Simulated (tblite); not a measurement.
# BGeAsH5O (SMILES [GeH3][O][B][AsH2]): a chain of runs

Wanted: a structure relaxation (GFN1-xTB), then the harmonic vibrations, then the charge distribution, then orbital energies of BGeAsH5O. 

The results are computed with tblite 0.8.0.

7 further runs of the same task are left out: 7 set aside as unsound or not needed.

## Step 1: Starting point

The species is BGeAsH5O (9 atoms), meant as a doublet with charge 0. As SMILES, `[GeH3][O][B][AsH2]`. Geometry: a GFN2-xTB relaxation, a rough one for these elements and not checked as a minimum. This is one conformer, not always the lowest. The run starts from this shape.

Bond lengths: Ge1–O2 1.764 Å, O2–B3 1.294 Å, B3–As4 2.045 Å, Ge1–H5 1.497 Å, Ge1–H6 1.513 Å, Ge1–H7 1.497 Å, As4–H8 1.516 Å, As4–H9 1.504 Å. Some angles: Ge1–O2–B3 152.0°, O2–B3–As4 127.7°, O2–Ge1–H5 103.0°, O2–Ge1–H6 113.0°, O2–Ge1–H7 103.2°, B3–As4–H8 95.8°, B3–As4–H9 89.4°, H5–Ge1–H6 112.2°, H5–Ge1–H7 112.4°, H6–Ge1–H7 112.3°.

## Step 2: A geometry optimisation at GFN1-xTB (run 1)

Contents of job.py:

```python
import json
import numpy as np
from ase.io.zmatrix import parse_zmatrix
from tblite.ase import TBLite
from ase.units import kJ, mol as mol_
from ase.units import Debye
from ase.optimize import BFGSLineSearch

molecule = parse_zmatrix("""
Ge
O 1 1.763827
B 2 1.294347 1 152.02184
As 3 2.045203 2 127.67764 1 -2.63754
H 1 1.496934 2 103.01216 3 -120.46798
H 1 1.513066 5 112.22862 2 -121.84974
H 1 1.496983 5 112.41165 6 -127.76281
H 4 1.51597 3 95.7931 2 -178.10891
H 4 1.503832 8 89.02367 3 -89.28574
""")
start = molecule.get_positions()

molecule.calc = TBLite(
    method="GFN1-xTB",
    charge=0,
    multiplicity=2,
    accuracy=0.1,
    verbosity=0,
)
opt = BFGSLineSearch(molecule, trajectory="opt.traj", logfile="-")
done = opt.run(fmax=0.005, steps=500)
print("converged:", done, "after", opt.nsteps, "steps")
print(f"E: {molecule.get_potential_energy() / (kJ / mol_):.6f} kJ/mol")
print(f"Dipole: {np.linalg.norm(molecule.get_dipole_moment()) / Debye:.4f} D")
print("Charges:", np.round(molecule.get_charges(), 4))
print("Final positions (angstrom):")
for a in molecule:
    print(f"{a.symbol:<2} {a.x:12.6f} {a.y:12.6f} {a.z:12.6f}")
print(f"largest displacement {np.linalg.norm(molecule.positions - start, axis=1).max():.4f} angstrom")
json.dump(dict(energy=molecule.get_potential_energy(), forces=molecule.get_forces().tolist(), dipole=molecule.get_dipole_moment().tolist(), charges=molecule.get_charges().tolist(),
               symbols=molecule.get_chemical_symbols(), start=start.tolist(), final=molecule.positions.tolist(), success=bool(done)), open("results.json", "w"))
```

On the command line:

```bash
python job.py
```

The log of the run, cut to the lines that bear on the results:

```text
Step[ FC]     Time          Energy          fmax
BFGSLineSearch:    0[  0] hh:mm:ss     -348.810869       1.6949
BFGSLineSearch:    1[  2] hh:mm:ss     -348.855466       1.0299
BFGSLineSearch:    2[  4] hh:mm:ss     -348.884778       0.2901
BFGSLineSearch:    3[  5] hh:mm:ss     -348.897307       0.2700
BFGSLineSearch:    4[  6] hh:mm:ss     -348.902797       0.1189
BFGSLineSearch:    5[  8] hh:mm:ss     -348.904740       0.1195
BFGSLineSearch:    6[ 10] hh:mm:ss     -348.911380       0.3486
BFGSLineSearch:    7[ 12] hh:mm:ss     -348.917933       0.1854
BFGSLineSearch:    8[ 13] hh:mm:ss     -348.923507       0.1555
BFGSLineSearch:    9[ 14] hh:mm:ss     -348.931995       0.1963
BFGSLineSearch:   10[ 15] hh:mm:ss     -348.946557       0.2798
BFGSLineSearch:   11[ 16] hh:mm:ss     -348.959844       0.1430
BFGSLineSearch:   12[ 17] hh:mm:ss     -348.968074       0.2402
BFGSLineSearch:   13[ 19] hh:mm:ss     -348.970271       0.1051
BFGSLineSearch:   14[ 21] hh:mm:ss     -348.971034       0.0787
BFGSLineSearch:   15[ 23] hh:mm:ss     -348.971789       0.0380
BFGSLineSearch:   16[ 25] hh:mm:ss     -348.972059       0.0162
BFGSLineSearch:   17[ 27] hh:mm:ss     -348.972299       0.0237
BFGSLineSearch:   18[ 29] hh:mm:ss     -348.972497       0.0270
BFGSLineSearch:   19[ 30] hh:mm:ss     -348.972588       0.0138
BFGSLineSearch:   20[ 31] hh:mm:ss     -348.972665       0.0088
BFGSLineSearch:   21[ 33] hh:mm:ss     -348.972734       0.0164
BFGSLineSearch:   22[ 35] hh:mm:ss     -348.972851       0.0148
BFGSLineSearch:   23[ 38] hh:mm:ss     -348.973896       0.1221
BFGSLineSearch:   24[ 41] hh:mm:ss     -348.974863       0.1508
BFGSLineSearch:   25[ 42] hh:mm:ss     -348.976828       0.1393
BFGSLineSearch:   26[ 43] hh:mm:ss     -348.978953       0.0778
[... 9 lines of this table left out ...]
BFGSLineSearch:   36[ 59] hh:mm:ss     -349.004595       0.0865
BFGSLineSearch:   37[ 60] hh:mm:ss     -349.005136       0.0441
BFGSLineSearch:   38[ 62] hh:mm:ss     -349.005258       0.0230
BFGSLineSearch:   39[ 63] hh:mm:ss     -349.005302       0.0141
BFGSLineSearch:   40[ 64] hh:mm:ss     -349.005336       0.0074
BFGSLineSearch:   41[ 65] hh:mm:ss     -349.005373       0.0126
BFGSLineSearch:   42[ 66] hh:mm:ss     -349.005408       0.0147
BFGSLineSearch:   43[ 68] hh:mm:ss     -349.005505       0.0351
BFGSLineSearch:   44[ 70] hh:mm:ss     -349.005889       0.0259
BFGSLineSearch:   45[ 71] hh:mm:ss     -349.006114       0.0279
BFGSLineSearch:   46[ 73] hh:mm:ss     -349.006263       0.0128
BFGSLineSearch:   47[ 74] hh:mm:ss     -349.006324       0.0073
BFGSLineSearch:   48[ 75] hh:mm:ss     -349.006340       0.0043
converged: True after 48 steps
E: -33673.992928 kJ/mol
Dipole: 1.7088 D
Charges: [ 0.312  -0.4589  0.2481  0.0526 -0.0347 -0.0427 -0.0417 -0.0259 -0.0088]
Final positions (angstrom):
Ge     0.220981     0.176215     0.071064
O      1.939949    -0.176792     0.577843
B      3.045346     0.541010     0.459990
As     2.782553     2.388454    -0.467512
H     -0.520000    -1.026924     0.505188
H     -0.181534     1.408867     0.778182
H      0.241722     0.351211    -1.394803
H      4.206624     2.826813    -0.490196
H      2.942559     1.677782    -1.772530
largest displacement 1.2841 angstrom
```

Run time: 1.8 s. Hardware: 1 thread of Arm Neoverse N1, shared host.

Step by step:

```csv
step,energy from the first frame kept (eV),largest force (eV/Å)
0,0.0000,1.6949
2,-0.0739,0.2901
4,-0.0919,0.1189
6,-0.1005,0.3486
8,-0.1126,0.1555
10,-0.1357,0.2798
12,-0.1572,0.2402
14,-0.1602,0.0787
16,-0.1612,0.0162
18,-0.1616,0.0270
20,-0.1618,0.0088
22,-0.1620,0.0148
24,-0.1640,0.1508
26,-0.1681,0.0778
28,-0.1708,0.1815
30,-0.1770,0.1755
32,-0.1846,0.1232
34,-0.1913,0.1394
36,-0.1937,0.0865
38,-0.1944,0.0230
40,-0.1945,0.0074
42,-0.1945,0.0147
44,-0.1950,0.0259
46,-0.1954,0.0128
48,-0.1955,0.0043
```

After the run. Bond lengths: Ge1–O2 1.827 Å, O2–B3 1.323 Å, B3–As4 2.084 Å, Ge1–H5 1.478 Å, Ge1–H6 1.477 Å, Ge1–H7 1.476 Å, As4–H8 1.490 Å, As4–H9 1.495 Å. Some angles: Ge1–O2–B3 131.0°, O2–B3–As4 114.5°, O2–Ge1–H5 103.5°, O2–Ge1–H6 106.6°, O2–Ge1–H7 106.6°, B3–As4–H8 98.5°, B3–As4–H9 87.3°, H5–Ge1–H6 113.7°, H5–Ge1–H7 113.3°, H6–Ge1–H7 112.3°.

## Step 3: Vibrational wavenumbers at GFN1-xTB (run 2)

Contents of start.xyz:

```xyz
9

Ge     0.220981     0.176215     0.071064
O      1.939949    -0.176792     0.577843
B      3.045346     0.541010     0.459990
As     2.782553     2.388454    -0.467512
H     -0.520000    -1.026924     0.505188
H     -0.181534     1.408867     0.778182
H      0.241722     0.351211    -1.394803
H      4.206624     2.826813    -0.490196
H      2.942559     1.677782    -1.772530
```

Contents of job.py:

```python
import json
import numpy as np
from ase.io import read
from tblite.ase import TBLite
from ase.units import kcal, mol as mol_
from ase.units import Debye
from ase.vibrations import Vibrations
from ase.thermochemistry import IdealGasThermo

mol = read("start.xyz")
start = mol.get_positions()

mol.calc = TBLite(
    method="GFN1-xTB",
    charge=0,
    multiplicity=2,
    accuracy=0.1,
    verbosity=0,
)
print(f"Potential energy: {mol.get_potential_energy() / (kcal / mol_):.6f} kcal/mol")
print(f"Dipole: {np.linalg.norm(mol.get_dipole_moment()) / Debye:.4f} D")
for a, q in zip(mol, mol.get_charges()):
    print(f"{a.symbol}{a.index + 1} {q:+.4f}")
vib = Vibrations(mol, delta=0.01, nfree=2)
vib.run()
vib.summary()
nvib = 3 * len(mol) - 6
keep = np.sort(np.argsort(np.abs(vib.get_energies()))[-nvib:])  # drop translations and rotations, keep imaginary modes
hnu = vib.get_energies()[keep]
thermo = IdealGasThermo(vib_energies=hnu, potentialenergy=mol.get_potential_energy(), atoms=mol, geometry="nonlinear",
                        symmetrynumber=1, spin=0.5, ignore_imag_modes=True)
G = thermo.get_gibbs_energy(temperature=298.15, pressure=101325.0)
H, S = thermo.get_enthalpy(298.15, verbose=False), thermo.get_entropy(298.15, 101325.0, verbose=False)
json.dump(dict(energy=mol.get_potential_energy(), forces=mol.get_forces().tolist(), dipole=mol.get_dipole_moment().tolist(), charges=mol.get_charges().tolist(),
               symbols=mol.get_chemical_symbols(), start=start.tolist(), final=mol.positions.tolist(), hnu=[[e.real, e.imag] for e in hnu], G=G, H=H, S=S, zpe=thermo.get_ZPE_correction()), open("results.json", "w"))
```

On the command line:

```bash
python job.py
```

The log of the run:

```text
Potential energy: -8048.277469 kcal/mol
Dipole: 1.7088 D
Ge1 +0.3120
O2 -0.4589
B3 +0.2481
As4 +0.0526
H5 -0.0347
H6 -0.0427
H7 -0.0417
H8 -0.0259
H9 -0.0088
---------------------
  #    meV     cm^-1
---------------------
  0    0.8i      6.2i
  1    0.4i      3.1i
  2    0.3i      2.7i
  3    0.0       0.0
  4    0.0       0.1
  5    0.0       0.1
  6    8.1      65.1
  7   12.0      96.7
  8   18.6     150.3
  9   26.9     216.9
 10   33.3     268.6
 11   50.8     409.8
 12   61.8     498.8
 13   67.7     546.0
 14   72.5     584.5
 15   74.0     596.6
 16   83.6     674.1
 17   94.6     762.7
 18  100.6     811.5
 19  101.9     821.9
 20  128.6    1037.2
 21  156.4    1261.5
 22  248.9    2007.5
 23  255.8    2062.9
 24  279.1    2251.1
 25  279.4    2253.4
 26  281.0    2266.7
---------------------
Zero-point energy: 1.218 eV
Enthalpy components at T = 298.15 K:
===============================
Enthalpy components at T = 298.15 K:
===============================
E_pot               -349.006 eV
E_ZPE                  1.218 eV
Cv_trans (0->T)        0.039 eV
Cv_rot (0->T)          0.039 eV
Cv_vib (0->T)          0.126 eV
-------------------------------
U                   -347.585 eV
===============================
(C_v -> C_p)           0.026 eV
-------------------------------
H                   -347.560 eV
===============================

Entropy components at T = 298.15 K and P = 101325.0 Pa:
=================================================
{"":15s}{"S":13s}     {"T*S:13s}
S_trans (1 bar)    0.0017990 eV/K        0.536 eV
S_rot              0.0012205 eV/K        0.364 eV
S_elec             0.0000597 eV/K        0.018 eV
S_vib              0.0007905 eV/K        0.236 eV
S (1 bar -> P)    -0.0000011 eV/K       -0.000 eV
-------------------------------------------------
S                  0.0038687 eV/K        1.153 eV
=================================================

Free energy components at T = 298.15 K and P = 101325.0 Pa:
=======================
    H       -347.560 eV
 -T*S         -1.153 eV
-----------------------
    G       -348.713 eV
=======================
```

Run time: 2 s. Hardware: 1 thread of Arm Neoverse N1, shared host.

## Step 4: The charge distribution at GFN1-xTB (run 3)

start.xyz is that of step 3.

Contents of calc.py:

```python
# GFN1-xTB solvation energies
import json
import numpy as np
from tblite.interface import Calculator
from tblite.interface import symbols_to_numbers

symbols = list(map(str, np.loadtxt("start.xyz", skiprows=2, usecols=0, dtype=str, ndmin=1)))
numbers = np.array(symbols_to_numbers(symbols))
positions = np.loadtxt("start.xyz", skiprows=2, usecols=(1, 2, 3), ndmin=2) / 0.5291772

def energy(solvent=None):
    xtb = Calculator("GFN1-xTB", numbers, positions, charge=0, uhf=1)
    xtb.set("verbosity", 0)
    if solvent:
        xtb.add("gbsa-solvation", solvent)
    return xtb.singlepoint()

result = energy()
solvents = ["ch2cl2", "cs2", "toluene", "water", "dmso", "thf", "methanol", "acetonitrile"]
runs = [energy(s) for s in solvents]
print(f"gas phase: E = {result.get('energy'):.8f} Eh, dipole {np.linalg.norm(result.get('dipole')) * 2.541746:.3f} D")
print("solvent          dG(solv)/kJ/mol   dipole/D")
for s, x in zip(solvents, runs):
    print(f"{s:<14} {(x.get('energy') - result.get('energy')) * 2625.4996:12.4f} {np.linalg.norm(x.get('dipole')) * 2.541746:12.3f}")
out = {k: np.asarray(result.get(k)).tolist() for k in ("energy", "gradient", "charges", "dipole", "orbital-energies", "orbital-occupations")}
out.update(symbols=symbols, positions=(positions * 0.529177210903).tolist(), state_energies=[float(x.get("energy")) for x in runs], state_dipoles=[float(np.linalg.norm(x.get("dipole"))) for x in runs])
json.dump(out, open("results.json", "w"))
```

On the command line:

```bash
python calc.py
```

The log of the run:

```text
gas phase: E = -12.82574655 Eh, dipole 1.709 D
solvent          dG(solv)/kJ/mol   dipole/D
ch2cl2             -30.4336        1.806
cs2                 -7.1470        1.827
toluene            -26.9617        1.786
water               -2.5565        1.811
dmso               -22.8216        1.834
thf                -24.2798        1.799
methanol           -21.9667        1.806
acetonitrile       -22.7524        1.833
```

It took 0.3 s on 1 thread of Arm Neoverse N1, shared host.

Atomic charges (e):

```
atom  Mulliken
 Ge1    +0.312
  O2    -0.459
  B3    +0.248
 As4    +0.053
  H5    -0.035
  H6    -0.043
  H7    -0.042
  H8    -0.026
  H9    -0.009
```

## Step 5: Orbital energies at GFN1-xTB (run 4)

Contents of input.xyz:

```xyz
9

Ge     0.220981     0.176215     0.071064
O      1.939949    -0.176792     0.577843
B      3.045346     0.541010     0.459990
As     2.782553     2.388454    -0.467512
H     -0.520000    -1.026924     0.505188
H     -0.181534     1.408867     0.778182
H      0.241722     0.351211    -1.394803
H      4.206624     2.826813    -0.490196
H      2.942559     1.677782    -1.772530
```

Contents of calc.py:

```python
"""GFN1-xTB vertical ionisation and attachment"""
import json
import numpy as np
from tblite.interface import Calculator
from tblite.interface import symbols_to_numbers

symbols = list(map(str, np.loadtxt("input.xyz", skiprows=2, usecols=0, dtype=str, ndmin=1)))
numbers = np.array(symbols_to_numbers(symbols))
positions = np.loadtxt("input.xyz", skiprows=2, usecols=(1, 2, 3), ndmin=2) / 0.52917721

def run(charge, uhf):
    tb = Calculator("GFN1-xTB", numbers, positions, charge=charge, uhf=uhf)
    return tb.singlepoint()

states = [[0, 1], [1, 0], [-1, 0]]  # charge, unpaired electrons
runs = [run(q, n) for q, n in states]
e = np.array([x.get('energy') for x in runs])
for (q, n), x in zip(states, e):
    print(f"charge {q:+d}, {n} unpaired: E = {x:.8f} Eh, relative {(x - e[0]) * 2625.4996:.4f} kJ/mol")
ip, ea = (e[1] - e[0]) * 27.211386, (e[0] - e[2]) * 27.211386
print(f"vertical IP {ip:.4f} eV, vertical EA {ea:.4f} eV (differences of total energies, no empirical shift)")
print(f"chemical potential {-(ip + ea) / 2:.4f} eV, hardness {ip - ea:.4f} eV")
q0, qp, qm = (x.get("charges") for x in runs)
print("condensed Fukui functions   f-      f+")
for i, s in enumerate(symbols):
    print(f"{s:<2}{i + 1:<3} {qp[i] - q0[i]:24.4f} {q0[i] - qm[i]:7.4f}")
out = {k: np.asarray(runs[0].get(k)).tolist() for k in ("energy", "gradient", "charges", "dipole", "orbital-energies", "orbital-occupations")}
out.update(symbols=symbols, positions=(positions * 0.529177210903).tolist(), state_energies=e.tolist(), state_charges=[x.get("charges").tolist() for x in runs])
json.dump(out, open("results.json", "w"))
```

On the command line:

```bash
python calc.py
```

The log of the run:

```text
------------------------------------------------------------
  cycle        total energy    energy error   density error
------------------------------------------------------------
      1     -12.45129298940  -1.2520998E+01   4.3696429E-01
      2     -12.66259066263  -2.1129767E-01   2.6741964E-01
      3     -12.75951285048  -9.6922188E-02   1.6292869E-01
      4     -12.82439473131  -6.4881881E-02   4.5277361E-02
      5     -12.82459468963  -1.9995832E-04   1.6264409E-02
      6     -12.82550278577  -9.0809614E-04   5.9647215E-03
      7     -12.82572561232  -2.2282655E-04   2.3206823E-03
      8     -12.82574210474  -1.6492414E-05   1.1613434E-03
      9     -12.82574595232  -3.8475840E-06   4.7043011E-04
     10     -12.82574645841  -5.0608625E-07   1.8548544E-04
     11     -12.82574654602  -8.7615609E-08   2.8189318E-05
     12     -12.82574654793  -1.9128397E-09   2.8413696E-06
------------------------------------------------------------

 total:                                   0.008 sec
------------------------------------------------------------
  cycle        total energy    energy error   density error
------------------------------------------------------------
      1     -12.02906938963  -1.2098774E+01   4.5823331E-01
      2     -12.33009621104  -3.0102682E-01   1.9522165E-01
      3     -12.30095489787   2.9141313E-02   1.5485411E-01
      4     -12.31926052262  -1.8305625E-02   1.2591326E-01
      5     -12.38418209349  -6.4921571E-02   4.9596765E-02
      6     -12.39519741615  -1.1015323E-02   7.7666826E-03
      7     -12.39532157746  -1.2416131E-04   4.2689878E-03
      8     -12.39536609428  -4.4516813E-05   1.1048251E-03
      9     -12.39536919486  -3.1005800E-06   5.6368865E-04
     10     -12.39536992544  -7.3058004E-07   1.6354792E-04
     11     -12.39536998686  -6.1426411E-08   5.5783387E-05
     12     -12.39536999559  -8.7238856E-09   1.8752720E-06
------------------------------------------------------------

 total:                                   0.008 sec
------------------------------------------------------------
  cycle        total energy    energy error   density error
------------------------------------------------------------
      1     -12.49830274613  -1.2568007E+01   4.8621445E-01
      2     -11.86989426879   6.2840848E-01   6.2320434E-01
      3     -12.65101124176  -7.8111697E-01   2.6653036E-01
      4     -12.72734130366  -7.6330062E-02   2.6216286E-01
      5     -12.99996683539  -2.7262553E-01   6.8104937E-02
      6     -13.00343032414  -3.4634887E-03   3.7788512E-02
      7     -13.00759715994  -4.1668358E-03   1.9471381E-02
      8     -13.00903339128  -1.4362313E-03   8.0559710E-03
      9     -13.00930431483  -2.7092355E-04   1.9204967E-03
     10     -13.00931973861  -1.5423788E-05   4.5651453E-04
     11     -13.00932026246  -5.2384982E-07   1.6176897E-04
     12     -13.00932034239  -7.9924618E-08   3.1105600E-05
     13     -13.00932034731  -4.9197730E-09   6.3410484E-06
------------------------------------------------------------

 total:                                   0.008 sec
charge +0, 1 unpaired: E = -12.82574655 Eh, relative 0.0000 kJ/mol
charge +1, 0 unpaired: E = -12.39537000 Eh, relative 1129.9535 kJ/mol
charge -1, 0 unpaired: E = -13.00932035 Eh, relative -481.9729 kJ/mol
vertical IP 11.7111 eV, vertical EA 4.9953 eV (differences of total energies, no empirical shift)
chemical potential -8.3532 eV, hardness 6.7158 eV
condensed Fukui functions   f-      f+
Ge1                     0.1507  0.1964
O 2                     0.0523 -0.0181
B 3                     0.3153  0.4261
As4                     0.0854  0.0650
H 5                     0.0706  0.0583
H 6                     0.0464  0.0358
H 7                     0.0400  0.0300
H 8                     0.1313  0.1143
H 9                     0.1081  0.0921
```

It took 0.28 s on 1 thread of Arm Neoverse N1, shared host.

## Step 6: Results

| quantity | value |
| --- | --- |
| run 1, GFN1-xTB: total energy at the end | -12.82575 Eh |
| run 1, GFN1-xTB: dipole moment | 1.71 D |
| run 2, GFN1-xTB: largest force on an atom | 0.004 eV/Å |
| run 2, GFN1-xTB: lowest harmonic wavenumber | 65 cm⁻¹ |
| run 2, GFN1-xTB: highest harmonic wavenumber | 2267 cm⁻¹ |
| run 2, GFN1-xTB: zero-point energy | 117.5 kJ/mol |
| run 2, GFN1-xTB: ideal-gas entropy at 298.15 K and 101325 Pa (symmetry number 1 as used) | 89.2 cal/(mol K) |
| run 3, GFN1-xTB: HOMO energy (as the program lists it) | -8.28 eV |
| run 3, GFN1-xTB: LUMO energy (as the program lists it) | -6.42 eV |

What this shows: The optimisation (run 1, GFN1-xTB) took 48 steps and changed the energy by -0.195 eV. All 21 modes (run 2, GFN1-xTB) are real, so the shape is a minimum at this level. Mulliken charges (run 4, GFN1-xTB) run from -0.46 on O2 to +0.31 on Ge1.
